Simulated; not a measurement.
# Si2H3OF2 radical: two torsions

The runs use an electronic-structure code; UKS PBE-D4/def2-SVP.

### 1 Starting geometry

SMILES `F[SiH](F)O[SiH2]`, 8 atoms, charge 0, spin multiplicity 2.

Atoms are counted from 1 here; the program's logs count them from 0.

Bond lengths: F1–Si2 1.623 Å, Si2–F3 1.622 Å, Si2–O4 1.643 Å, Si2–H6 1.481 Å, O4–Si5 1.692 Å, Si5–H7 1.508 Å, Si5–H8 1.511 Å. Angles: F1–Si2–F3 106.5°, F1–Si2–O4 109.8°, F1–Si2–H6 110.3°, F3–Si2–O4 109.8°, F3–Si2–H6 109.9°, O4–Si2–H6 110.5°, Si2–O4–Si5 144.1°, O4–Si5–H7 106.6°, O4–Si5–H8 109.1°, H7–Si5–H8 110.6°.

As a file:

```
F    -0.1238   -0.5527    2.1231
Si    0.8676    0.1336    1.0364
F     2.1193   -0.8808    0.8487
O     0.0816    0.3182   -0.3944
Si   -0.9548   -0.4405   -1.4957
H     1.3502    1.4413    1.5362
H    -0.8887    0.3593   -2.7723
H    -2.3594   -0.4358   -0.9378
```

This geometry comes from a loose relaxation at PBE in a small basis, which is not shown.

### 3 The grid

The axes are (1) dihedral Si2–O4–Si5–H7: 10 values from −180 to 144 °, periodic; (2) dihedral F1–Si2–O4–Si5: 10 values from −180 to 144 °, periodic.

Energies count from the relaxed molecule at the same level. Points are written as (first, second).

(The set-up runs are not shown.)

### 4 Point (144°, 0°)

input.yaml

```yaml
crystal:
  periodic: [false, false, false]
  atoms:
    - { symbol: F, position_ang: [-0.183092, -0.493907, 2.146467] }
    - { symbol: Si, position_ang: [0.824674, 0.152637, 1.049978] }
    - { symbol: F, position_ang: [2.289526, -0.540605, 0.990475] }
    - { symbol: O, position_ang: [0.283037, 0.031723, -0.49671] }
    - { symbol: Si, position_ang: [-0.948545, -0.507144, -1.525446] }
    - { symbol: H, position_ang: [0.947924, 1.5275, 1.591626] }
    - { symbol: H, position_ang: [-1.062275, 0.514468, -2.628432] }
    - { symbol: H, position_ang: [-2.20795, 0.092066, -0.939787] }
magnetization:
  spin_polarized: true
  initial_magnetization: 1
basis:
  gaussian: { orbitals: def2-SVP }
hamiltonian:
  xc: pbe
  dispersion: d4
output:
  forces: true
relax:
  f_tol: 0.02
  max_steps: 50
  escape_saddle: false
  constraints: [{ sites: [1, 3, 4, 6] }, { sites: [0, 1, 3, 4] }]
```

Launch:

```
$ dft run input.yaml --threads 1 --pin off --max-ram 2560MiB --backend cpu --events-out ev --progress --plain --runs-dir out
```

**Question.** How long does this run take on 1 thread of Arm Neoverse V2, shared host, and how much memory does it need?

About 29 s, with a peak of 0.15 GiB.
